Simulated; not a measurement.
# SrO (zincblende type): Wannier functions and tight-binding models, part 2 of 2

Where do the localised orbitals of SrO (zincblende type) sit, how far are they spread, and how do the settings change that? Plan: PBE, anion s p, 6×6×6; PBE, anion s p, 4×4×4; PBE, anion s p, 8×8×8; PBE, anion p, 6×6×6; PBE, all s p, disentangled, 6×6×6; PBE, cation s and anion p, disentangled, 6×6×6; r2SCAN, anion s p, 6×6×6; r2SCAN, cation s and anion p, disentangled, 6×6×6; r2SCAN, all s p, disentangled, 6×6×6; HSE06, anion s p, 6×6×6; HSE06, cation s and anion p, disentangled, 6×6×6 (level, trial orbitals, Wannier mesh).

Plane waves, PAW. The steps go on from the part before.

### Step 7. PBE, cation s and anion p, disentangled, 6×6×6

File input.yaml:

```yaml
crystal:
  lattice:
    - [0.0, 2.7922805169, 2.7922805169]
    - [2.7922805169, 0.0, 2.7922805169]
    - [2.7922805169, 2.7922805169, 0.0]
  atoms:
    - { symbol: Sr, position: [0.0, 0.0, 0.0] }
    - { symbol: O, position: [0.25, 0.25, 0.25] }
kpoints:
  mp_grid: { grid: [6, 6, 6] }
  band_path:
    path:
      - [[0.0, 0.0, 0.0], [-0.5, -0.5, -1.40510111413e-33], [-0.375, -0.375, 0.25]]
      - [[-0.375, -1.179166583116e-17, 0.375], [0.0, 0.0, 0.0], [-7.861110554107e-18, -7.861110554107e-18, 0.5], [-0.5, -0.25, 0.25], [-0.5, -0.5, -1.40510111413e-33]]
    npoints: 10
hamiltonian:
  xc: pbe
scf:
  occupations: { method: fixed }
  n_extra_bands: 6
output:
  forces: false
  stress: false
  eigenvalues: true
  wannier:
    kmesh: [6, 6, 6]
    projections: [{ species: Sr, l: s }, { species: O, l: p }]
    minimise: true
    write_hr: true
    conv_tol: 1.0e-08
    max_iter: 3000
    disentanglement: { window: [-4.8, 19.72], frozen_window: [-1.8, 8.52] }
```

Launch:

```
> dft run input.yaml --threads 4 --pin off --max-ram 3686MiB --backend cpu --events-out ev --progress --plain --runs-dir out
```

Standard output, shortened:

```text
Warning: RAYON_NUM_THREADS=4 ignored (pool sized by the plan → 4); use --threads N
scf.n_extra_bands = 6 over 8 filled bands (N_el = 16.0): the run solves 14 bands
[...]
Pseudopotentials: kind: paw
Pseudopotential: Sr, paw, valence charge 10, recommended cutoff 420 eV (normal), Sr.paw
Pseudopotential: O, paw, valence charge 6, recommended cutoff 420 eV (normal), O.paw
Functional definition: PBE
[...]
Crystal: 2 atoms, lattice volume = 43.542 Å³
[...]
SCF converged after 6 iterations
Free energy (F): -4114.339634 eV
[...]
E sigma→0 (E₀):  -4114.339634 eV
Fermi energy:    5.200969 eV
[...]
--- Band table (eV; the first three rows and the last of 16) ---
  k-point 0: bands = ["-26.9532", "-9.5679", "-8.8437", "-8.8437", "-8.8437", "4.3595", "4.3595", "4.3595", "7.7225", "13.2764", "13.2764", "14.5728", "14.5728", "14.5728"]
[...]
Wannier search: line search 1 of at most 3000: gauge-dependent spread (as the search counts it) 0.5205572 Å², largest recent change 1.9e-1 Å² and fall left 6.0e-4 Å² against conv_tol 1.0e-8 Å², 0 stops escaped
```

It took 4.4 s on 4 threads of Arm Neoverse N1, shared host; peak memory 0.36 GiB.

wannier.win, as written (k points left out):

```
! dft wannier90 interface
! projections by site (counted from 0) and shell: 0 5S, 1 2P
! states of the run's bands (counted from 1): 1-17
num_bands = 17
num_wann  = 4
num_iter  = 2000
conv_tol = 1e-8
conv_window = 5
dis_win_min = -4.8
dis_win_max = 19.72
dis_froz_min = -1.8
dis_froz_max = 8.52
dis_num_iter = 10000
guiding_centres = true
write_hr = true

begin unit_cell_cart
Ang
  0.0  2.7922805169  2.7922805169
  2.7922805169  0.0  2.7922805169
  2.7922805169  2.7922805169  0.0
end unit_cell_cart

begin atoms_frac
Sr  0.0  0.0  0.0
O  0.25  0.25  0.25
end atoms_frac

mp_grid = 6 6 6
```

The windows are typed on the program's own energy scale, on which the last band filled by count tops at 5.20 eV.

The head of wannier.spreads.toml:

```toml
omega_i_ang2 = 8.162412818393591
omega_d_ang2 = 0.3278089628776341
omega_od_ang2 = 0.184919729296736
omega_total_ang2 = 8.675141510567961
least_projectability = 0.6839423616260233
b_vectors_match_mmn = true
n_iter = 29
converged = true
rejected_fitted_steps = 0
dis_converged = true
dis_n_iter = 141
dis_n_moved = 0
dis_level_miss = 0.00073204754993922
```

The functions (centres in Å, on-site energies from the top of the filled bands):

```tsv
n	x	y	z	spread (Å²)	on-site (eV)	nearest atoms	distance (Å)
1	0.000	0.000	0.000	5.144	6.569	Sr1	0.00
2	1.404	1.404	1.381	1.177	-0.416	O2	0.02
3	1.381	1.404	1.404	1.177	-0.416	O2	0.02
4	1.404	1.381	1.404	1.177	-0.416	O2	0.02
```

### Step 8. r2SCAN, anion s p, 6×6×6

input.yaml, as its differences from that of step 7:

```diff
@@ -16,3 +16,3 @@
 hamiltonian:
-  xc: pbe
+  xc: r2scan
 scf:
@@ -26,3 +26,3 @@
     kmesh: [6, 6, 6]
-    projections: [{ species: Sr, l: s }, { species: O, l: p }]
+    projections: [{ species: O, l: s }, { species: O, l: p }]
     minimise: true
@@ -31,2 +31 @@
     max_iter: 3000
-    disentanglement: { window: [-4.8, 19.72], frozen_window: [-1.8, 8.52] }
```

Launch:

```
> dft run input.yaml --threads 4 --pin off --max-ram 3686MiB --backend cpu --events-out ev --progress --plain --runs-dir out
```

Standard output, shortened:

```text
Warning: RAYON_NUM_THREADS=4 ignored (pool sized by the plan → 4); use --threads N
scf.n_extra_bands = 6 over 8 filled bands (N_el = 16.0): the run solves 14 bands
[...]
[... 1 set-up line as earlier in the session ...]
Pseudopotential: Sr, paw, valence charge 10, recommended cutoff 500 eV (meta_gga), Sr.paw
Pseudopotential: O, paw, valence charge 6, recommended cutoff 500 eV (meta_gga), O.paw
Functional definition: r2SCAN
[...]
Crystal: 2 atoms, lattice volume = 43.542 Å³
[...]
SCF converged after 7 iterations
Free energy (F): -4126.634296 eV
[...]
E sigma→0 (E₀):  -4126.634296 eV
Fermi energy:    4.880907 eV
[...]
--- Band table (eV; the first three rows and the last of 16) ---
  k-point 0: bands = ["-28.3003", "-10.8528", "-9.5651", "-9.5651", "-9.5651", "4.0388", "4.0388", "4.0388", "7.7718", "13.6113", "13.6113", "14.8815", "14.8815", "14.8815"]
[...]
Wannier search: line search 1 of at most 3000: gauge-dependent spread (as the search counts it) 0.4756712 Å², largest recent change 3.3e-3 Å² and fall left 2.8e-6 Å² against conv_tol 1.0e-8 Å², 0 stops escaped
```

Wall time 3.9 s (4 threads of Arm Neoverse N1, shared host); peak memory 0.37 GiB.

wannier.win names the bands that the functions span: 2, 6-8 (counted from 1; 8 are filled).

The head of wannier.spreads.toml:

```toml
omega_i_ang2 = 5.797157824504808
omega_d_ang2 = 0.014264205925542608
omega_od_ang2 = 0.24875606775678688
omega_total_ang2 = 6.060178098187137
least_projectability = 0.5617001049690481
b_vectors_match_mmn = true
n_iter = 25
converged = true
rejected_fitted_steps = 0
```

The functions (centres in Å, on-site energies from the top of the filled bands):

```tsv
n	x	y	z	spread (Å²)	on-site (eV)	nearest atoms	distance (Å)
1	1.256	1.536	1.536	1.515	-4.639	O2	0.24
2	1.536	1.256	1.536	1.515	-4.639	O2	0.24
3	1.256	1.256	1.256	1.515	-4.639	O2	0.24
4	1.536	1.536	1.256	1.515	-4.639	O2	0.24
```

### Step 9. r2SCAN, cation s and anion p, disentangled, 6×6×6

input.yaml, as its differences from that of step 8:

```diff
@@ -26,3 +26,3 @@
     kmesh: [6, 6, 6]
-    projections: [{ species: O, l: s }, { species: O, l: p }]
+    projections: [{ species: Sr, l: s }, { species: O, l: p }]
     minimise: true
@@ -31 +31,6 @@
     max_iter: 3000
+    disentanglement: { window: [-5.12, 19.77], frozen_window: [-2.12, 8.57] }
+  write_density: true
+  write_potential: true
+  elf: true
+  volumetric_format: npy
```

Launch:

```
> dft run input.yaml --threads 4 --pin off --max-ram 3686MiB --backend cpu --events-out ev --progress --plain --runs-dir out
```

Standard output, shortened:

```text
Warning: RAYON_NUM_THREADS=4 ignored (pool sized by the plan → 4); use --threads N
scf.n_extra_bands = 6 over 8 filled bands (N_el = 16.0): the run solves 14 bands
[...]
[... 4 set-up lines as earlier in the session ...]
[...]
Crystal: 2 atoms, lattice volume = 43.542 Å³
[...]
SCF converged after 7 iterations
Free energy (F): -4126.634296 eV
[...]
E sigma→0 (E₀):  -4126.634296 eV
Fermi energy:    4.880907 eV
[...]
--- Band table (eV; the first three rows and the last of 16) ---
  k-point 0: bands = ["-28.3003", "-10.8528", "-9.5651", "-9.5651", "-9.5651", "4.0388", "4.0388", "4.0388", "7.7718", "13.6113", "13.6113", "14.8815", "14.8815", "14.8815"]
[...]
Wannier search: line search 1 of at most 3000: gauge-dependent spread (as the search counts it) 0.5685068 Å², largest recent change 2.1e-1 Å² and fall left 7.2e-4 Å² against conv_tol 1.0e-8 Å², 0 stops escaped
```

Wall time 7.1 s (4 threads of Arm Neoverse N1, shared host); peak memory 0.46 GiB.

The windows are typed on the program's own energy scale, on which the last band filled by count tops at 4.88 eV.

The head of wannier.spreads.toml:

```toml
omega_i_ang2 = 8.294994878598459
omega_d_ang2 = 0.3677301754436789
omega_od_ang2 = 0.1930775222518043
omega_total_ang2 = 8.855802576293943
least_projectability = 0.6869433568595074
b_vectors_match_mmn = true
n_iter = 29
converged = true
rejected_fitted_steps = 0
dis_converged = true
dis_n_iter = 138
dis_n_moved = 0
dis_level_miss = 0.0007342234588060205
```

The functions (centres in Å, on-site energies from the top of the filled bands):

```tsv
n	x	y	z	spread (Å²)	on-site (eV)	nearest atoms	distance (Å)
1	0.000	0.000	0.000	5.403	6.961	Sr1	0.00
2	1.402	1.402	1.384	1.151	-0.426	O2	0.01
3	1.384	1.402	1.402	1.151	-0.426	O2	0.01
4	1.402	1.384	1.402	1.151	-0.426	O2	0.01
```

### Step 10. r2SCAN, all s p, disentangled, 6×6×6

input.yaml, as its differences from that of step 9:

```diff
@@ -19,3 +19,3 @@
   occupations: { method: fixed }
-  n_extra_bands: 6
+  n_extra_bands: 8
 output:
@@ -26,3 +26,7 @@
     kmesh: [6, 6, 6]
-    projections: [{ species: Sr, l: s }, { species: O, l: p }]
+    projections:
+      - { species: O, l: s }
+      - { species: O, l: p }
+      - { species: Sr, l: s }
+      - { species: Sr, l: p }
     minimise: true
@@ -31,6 +35,2 @@
     max_iter: 3000
-    disentanglement: { window: [-5.12, 19.77], frozen_window: [-2.12, 8.57] }
-  write_density: true
-  write_potential: true
-  elf: true
-  volumetric_format: npy
+    disentanglement: { window: [-21.12, 23.77], frozen_window: [-3.12, 9.27] }
```

Launch:

```
> dft run input.yaml --threads 4 --pin off --max-ram 3686MiB --backend cpu --events-out ev --progress --plain --runs-dir out
```

Standard output, shortened:

```text
Warning: RAYON_NUM_THREADS=4 ignored (pool sized by the plan → 4); use --threads N
Sr: the file doesn't list 5p, so it is added from the neutral free atom; the dataset's partial waves leave at most 9.3e-5 of an orbital's norm unspanned inside its sphere
scf.n_extra_bands = 8 over 8 filled bands (N_el = 16.0): the run solves 16 bands
[...]
[... 2 set-up lines as earlier in the session ...]
[...]
Free energy (F): -4126.634296 eV
[...]
E sigma→0 (E₀):  -4126.634296 eV
Fermi energy:    4.880990 eV
[...]
--- Band table (eV; the first three rows and the last of 16) ---
  k-point 0: bands = ["-28.3004", "-10.8527", "-9.5652", "-9.5652", "-9.5652", "4.0389", "4.0389", "4.0389", "7.7718", "13.6113", "13.6113", "14.8815", "14.8815", "14.8815", "20.2356", "20.6398"]
[...]
Wannier search: line search 1 of at most 3000: gauge-dependent spread (as the search counts it) 35.2329570 Å², largest recent change 1.8e1 Å² and fall left 6.4e0 Å² against conv_tol 1.0e-8 Å², 0 stops escaped
```

It took 21 s on 4 threads of Arm Neoverse N1, shared host; peak memory 0.46 GiB.

The windows are typed on the program's own energy scale, on which the last band filled by count tops at 4.88 eV.

The head of wannier.spreads.toml:

```toml
omega_i_ang2 = 13.293786555583864
omega_d_ang2 = 0.021974747142082918
omega_od_ang2 = 0.7123134861602454
omega_total_ang2 = 14.028074788886192
least_projectability = 0.0024616837432635433
b_vectors_match_mmn = true
n_iter = 45
converged = true
rejected_fitted_steps = 3
dis_converged = true
dis_n_iter = 97
dis_n_moved = 1
dis_level_miss = 0.005113105502792999
```

The functions (centres in Å, on-site energies from the top of the filled bands):

```tsv
n	x	y	z	spread (Å²)	on-site (eV)	nearest atoms	distance (Å)
1	1.551	1.551	1.551	1.229	-4.103	O2	0.27
2	1.551	1.241	1.241	1.229	-4.103	O2	0.27
3	1.241	1.241	1.551	1.229	-4.103	O2	0.27
4	1.241	1.551	1.241	1.229	-4.103	O2	0.27
5	-0.347	0.347	0.347	2.278	8.835	Sr1	0.60
6	0.347	0.347	-0.347	2.278	8.835	Sr1	0.60
7	-0.347	-0.347	-0.347	2.278	8.835	Sr1	0.60
8	0.347	-0.347	0.347	2.278	8.835	Sr1	0.60
```

The least projectability is 0.00: some state is hardly reached by the trial orbitals.

### Step 11. HSE06, anion s p, 6×6×6

File input.yaml:

```yaml
crystal:
  lattice:
    - [0.0, 2.7922805169, 2.7922805169]
    - [2.7922805169, 0.0, 2.7922805169]
    - [2.7922805169, 2.7922805169, 0.0]
  atoms:
    - { symbol: Sr, position: [0.0, 0.0, 0.0] }
    - { symbol: O, position: [0.25, 0.25, 0.25] }
kpoints:
  mp_grid: { grid: [6, 6, 6] }
  band_path:
    path:
      - [0.0, 0.0, 0.0]
      - [-0.5, -0.5, 0.0]
      - [-0.375, -0.375, 0.25]
      - [-0.375, 0.0, 0.375]
      - [0.0, 0.0, 0.5]
      - [-0.5, -0.25, 0.25]
      - [0.25, -0.5, -0.25]
    npoints: 1
hamiltonian:
  xc: hse06
scf:
  occupations: { method: fixed }
  n_extra_bands: 6
output:
  forces: false
  stress: false
  eigenvalues: true
  wannier:
    kmesh: [6, 6, 6]
    projections: [{ species: O, l: s }, { species: O, l: p }]
    minimise: true
    write_hr: true
    conv_tol: 1.0e-08
    max_iter: 3000
```

Launch:

```
> dft run input.yaml --threads 4 --pin off --max-ram 3686MiB --backend cpu --events-out ev --progress --plain --runs-dir out
```

Standard output, shortened:

```text
Warning: RAYON_NUM_THREADS=4 ignored (pool sized by the plan → 4); use --threads N
scf.n_extra_bands = 6 over 8 filled bands (N_el = 16.0): the run solves 14 bands
[...]
[... 3 set-up lines as earlier in the session ...]
Functional definition: HSE06
[...]
Free energy (F): -4116.634412 eV
Frozen-core exchange: fock
[...]
E sigma→0 (E₀):  -4116.634412 eV
Fermi energy:    4.183048 eV
[...]
--- Band table (eV; the first three rows and the last of 16) ---
  k-point 0: bands = ["-29.8708", "-12.0405", "-10.4943", "-10.4943", "-10.4943", "3.2999", "3.2999", "3.2999", "8.0367", "13.9997", "13.9997", "15.3297", "15.3297", "15.3297"]
[...]
Wannier search: line search 1 of at most 3000: gauge-dependent spread (as the search counts it) 0.4790970 Å², largest recent change 3.0e-3 Å² and fall left 2.7e-6 Å² against conv_tol 1.0e-8 Å², 0 stops escaped
```

Wall time 95 s (4 threads of Arm Neoverse N1, shared host); peak memory 1 GiB.

wannier.win names the bands that the functions span: 2, 6-8 (counted from 1; 8 are filled).

The head of wannier.spreads.toml:

```toml
omega_i_ang2 = 5.566583365169066
omega_d_ang2 = 0.012983250307767738
omega_od_ang2 = 0.23682648935230485
omega_total_ang2 = 5.816393104829139
least_projectability = 0.58260851587645
b_vectors_match_mmn = true
n_iter = 29
converged = true
rejected_fitted_steps = 2
```

The functions (centres in Å, on-site energies from the top of the filled bands):

```tsv
n	x	y	z	spread (Å²)	on-site (eV)	nearest atoms	distance (Å)
1	1.541	1.541	1.252	1.454	-4.781	O2	0.25
2	1.541	1.252	1.541	1.454	-4.781	O2	0.25
3	1.252	1.252	1.252	1.454	-4.781	O2	0.25
4	1.252	1.541	1.541	1.454	-4.781	O2	0.25
```

### Step 12. HSE06, cation s and anion p, disentangled, 6×6×6

input.yaml, as its differences from that of step 11:

```diff
@@ -31,3 +31,3 @@
     kmesh: [6, 6, 6]
-    projections: [{ species: O, l: s }, { species: O, l: p }]
+    projections: [{ species: Sr, l: s }, { species: O, l: p }]
     minimise: true
@@ -36 +36,2 @@
     max_iter: 3000
+    disentanglement: { window: [-5.82, 20.04], frozen_window: [-2.82, 8.84] }
```

Launch:

```
> dft run input.yaml --threads 4 --pin off --max-ram 3686MiB --backend cpu --events-out ev --progress --plain --runs-dir out
```

Standard output, shortened:

```text
Warning: RAYON_NUM_THREADS=4 ignored (pool sized by the plan → 4); use --threads N
scf.n_extra_bands = 6 over 8 filled bands (N_el = 16.0): the run solves 14 bands
[...]
[... 4 set-up lines as earlier in the session ...]
[...]
Free energy (F): -4116.634412 eV
Frozen-core exchange: fock
[...]
E sigma→0 (E₀):  -4116.634412 eV
Fermi energy:    4.183048 eV
[...]
--- Band table (eV; the first three rows and the last of 16) ---
  k-point 0: bands = ["-29.8708", "-12.0405", "-10.4943", "-10.4943", "-10.4943", "3.2999", "3.2999", "3.2999", "8.0367", "13.9997", "13.9997", "15.3297", "15.3297", "15.3297"]
[...]
Wannier search: line search 1 of at most 3000: gauge-dependent spread (as the search counts it) 0.4034725 Å², largest recent change 1.7e-1 Å² and fall left 4.7e-4 Å² against conv_tol 1.0e-8 Å², 0 stops escaped
```

Run time: 3.8 min. Hardware: 4 threads of Arm Neoverse N1, shared host; peak memory 1 GiB.

The windows are typed on the program's own energy scale, on which the last band filled by count tops at 4.19 eV.

The head of wannier.spreads.toml:

```toml
omega_i_ang2 = 8.112220098763103
omega_d_ang2 = 0.20868098484184497
omega_od_ang2 = 0.1871124704723825
omega_total_ang2 = 8.50801355407733
least_projectability = 0.6836898558214768
b_vectors_match_mmn = true
n_iter = 28
converged = true
rejected_fitted_steps = 1
dis_converged = true
dis_n_iter = 142
dis_n_moved = 0
dis_level_miss = 0.0005331746306163469
```

The functions (centres in Å, on-site energies from the top of the filled bands):

```tsv
n	x	y	z	spread (Å²)	on-site (eV)	nearest atoms	distance (Å)
1	0.000	0.000	0.000	5.072	8.157	Sr1	0.00
2	1.404	1.404	1.381	1.145	-0.435	O2	0.02
3	1.381	1.404	1.404	1.145	-0.435	O2	0.02
4	1.404	1.381	1.404	1.145	-0.435	O2	0.02
```

### Step 13. Comparison

```tsv
run	functions	total spread (Å²)	invariant part (Å²)	mean spread (Å²)	time
PBE, anion s p, 6×6×6	4	6.740	6.476	1.685	2.3 s
PBE, anion s p, 4×4×4	4	6.205	5.887	1.551	1.9 s
PBE, anion s p, 8×8×8	4	6.943	6.709	1.736	3.1 s
PBE, anion p, 6×6×6	3	4.116	4.082	1.372	2.2 s
PBE, all s p, disentangled, 6×6×6	8	14.478	13.731	1.810	19 s
PBE, cation s and anion p, disentangled, 6×6×6	4	8.675	8.162	2.169	4.4 s
r2SCAN, anion s p, 6×6×6	4	6.060	5.797	1.515	3.9 s
r2SCAN, cation s and anion p, disentangled, 6×6×6	4	8.856	8.295	2.214	7.1 s
r2SCAN, all s p, disentangled, 6×6×6	8	14.028	13.294	1.754	21 s
HSE06, anion s p, 6×6×6	4	5.816	5.567	1.454	95 s
HSE06, cation s and anion p, disentangled, 6×6×6	4	8.508	8.112	2.127	3.8 min
```

### Step 14. What came out

The summary covers parts 1 to 2.

| quantity | value |
| --- | --- |
| total spread, PBE, anion s p, 6×6×6 | 6.74 Å² over 4 functions |
| total spread, PBE, anion s p, 4×4×4 | 6.20 Å² over 4 functions |
| total spread, PBE, anion s p, 8×8×8 | 6.94 Å² over 4 functions |
| total spread, PBE, anion p, 6×6×6 | 4.12 Å² over 3 functions |
| total spread, PBE, all s p, disentangled, 6×6×6 | 14.48 Å² over 8 functions |
| total spread, PBE, cation s and anion p, disentangled, 6×6×6 | 8.68 Å² over 4 functions |
| total spread, r2SCAN, anion s p, 6×6×6 | 6.06 Å² over 4 functions |
| total spread, r2SCAN, cation s and anion p, disentangled, 6×6×6 | 8.86 Å² over 4 functions |
| total spread, r2SCAN, all s p, disentangled, 6×6×6 | 14.03 Å² over 8 functions |
| total spread, HSE06, anion s p, 6×6×6 | 5.82 Å² over 4 functions |
| total spread, HSE06, cation s and anion p, disentangled, 6×6×6 | 8.51 Å² over 4 functions |
| centres of the first set | 0.23 Å from the nearest atom |

What this shows: With PBE, anion s p, 6×6×6 the 4 functions move off the atoms, with a mean spread of 1.69 Å²; 96 % of the total is gauge invariant. The total spread goes from 6.20 Å² on 4×4×4 to 6.94 Å² on 8×8×8: finite differences in k understate it on coarse meshes. On one set and mesh the functional gives 6.74 (PBE), 6.06 (r2SCAN), 5.82 (HSE06) Å².
